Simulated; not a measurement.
**PH (SMILES [PH]) at U-wB97X/cc-pVTZ**

Aim: the electronic atomisation energy of PH at U-wB97X/cc-pVTZ, from 3 runs. 

The results are computed with an electronic-structure code.

30 further runs of the same task are left out: 30 set aside as unsound or not needed.

### 1 Starting point

PH: 2 atoms, total charge 0, spin state triplet. SMILES: `[PH]`. The shape is that of a PBE0-D4/def2-TZVP optimisation.

Bond lengths: P1–H2 1.428 Å.

### 2 A single-point energy at U-wB97X/cc-pVTZ

The input, in.yaml:

```yaml
crystal:
  periodic: [false, false, false]
  atoms:
    - symbol: P
      position_ang: [-0.000000, -0.000000, -0.014610]
    - symbol: H
      position_ang: [0.000000, 0.000000, 1.413680]
basis:
  gaussian: {orbitals: cc-pVTZ}
magnetization: {spin_polarized: true, initial_magnetization: 2}
hamiltonian: {xc: {name: wB97X}}
accuracy: high
output: {orbitals: {seedname: orbitals}}
```

Launch:

```bash
$ dft run in.yaml --threads 1 --pin off --max-ram 3480MiB --events-out events.jsonl --progress --plain --runs-dir runs
```

The log of the run:

```text
Warning: RAYON_NUM_THREADS=1 ignored (pool sized by the plan → 1); use --threads N
Functional definition: wB97X
  name "wB97X"
  parameter omega = 0.3/bohr
  parameter cx = 0.157706
  parameter cx1 = 0.726479
  parameter cx2 = 1.04760
  parameter cx3 = -5.70635
  parameter cx4 = 13.2794
  parameter css1 = -4.33879
  parameter css2 = 18.2308
  parameter css3 = -31.7430
  parameter css4 = 17.2901
  parameter cos1 = 2.37031
  parameter cos2 = -11.3995
  parameter cos3 = 6.58405
  parameter cos4 = -3.78132
  exchange = spin_sum(e_x_unif_sr(omega)*poly(b97_u_x, 1 - cx, cx1, cx2, cx3, cx4)) + cx*exact_x_sr(omega)
      + exact_x_lr(omega)
  correlation = spin_sum(e_c_pw_same_spin*poly(b97_u_same, 1, css1, css2, css3, css4))
      + integral(e_c_pw_opposite_spin*poly(b97_u_opposite, 1, cos1, cos2, cos3, cos4))
622 factors; integrals over basis functions are off by at most 3.8e-9 eV
166 factors; integrals over basis functions are off by at most 2.3e-9 eV
mean field evaluation 1: about -9302.8879 eV, gradient 3.6e0 eV
mean field evaluation 2: about -9303.0035 eV, gradient 1.1e0 eV
mean field evaluation 4: about -9303.0177 eV, gradient 3.0e-1 eV
mean field evaluation 8: about -9303.0188 eV, gradient 9.7e-3 eV
mean field evaluation 16: about -9303.0188 eV, gradient 6.8e-7 eV
mean field -9303.01882763 eV, -341.8796361029 hartree, gradient 1.3e-8 eV, S^2 2.007292; 0 other end points of the search recorded, 0 dependent functions left out
reference -9303.01882662 eV, -341.8796360655 hartree; 9, 7 occupied and 39, 41 virtual orbitals, 622 factors
Total energy: -9303.01882662 eV, -341.8796360655 hartree
```

It took 5.7 s on 1 thread of Arm Neoverse V2, shared host; peak memory 0.23 GiB.

### 3 The H atom, same level

The input, in.yaml:

```yaml
crystal:
  periodic: [false, false, false]
  atoms:
    - {symbol: H, position_ang: [0.000000, 0.000000, 0.000000]}
basis:
  gaussian: {orbitals: cc-pVTZ}
hamiltonian: {xc: {name: wB97X}}
magnetization: {spin_polarized: true, initial_magnetization: 1}
accuracy: high
```

Run the same way, it converges to -0.50140 Eh (log not shown).

### 4 The P atom at the same level

The input, job.yaml:

```yaml
crystal:
  periodic: [false, false, false]
  atoms:
    - symbol: P
      position_ang: [0.000000, 0.000000, 0.000000]
basis:
  gaussian:
    orbitals: cc-pVTZ
magnetization:
  spin_polarized: true
  initial_magnetization: 3
hamiltonian:
  xc: {name: wB97X}
accuracy: high
```

Run the same way, it converges to -341.25870 Eh (log not shown).

### 5 What came out

At U-wB97X/cc-pVTZ:

| quantity | value |
| --- | --- |
| molecule: total energy | -341.87964 Eh |
| molecule: HOMO energy (highest over α and β) | -9.63 eV |
| molecule: LUMO energy (lowest over α and β) | -1.08 eV |
| molecule: ⟨S²⟩ | 2.007 |
| H atom: total energy | -0.50140 Eh |
| H atom: ⟨S²⟩ | 0.750 |
| P atom: total energy | -341.25870 Eh |
| P atom: ⟨S²⟩ | 3.752 |
| electronic atomisation energy | 3.253 eV |

Taking the molecule apart into free atoms costs 3.25 eV (75 kcal/mol), before zero-point energy and without spin-orbit coupling.
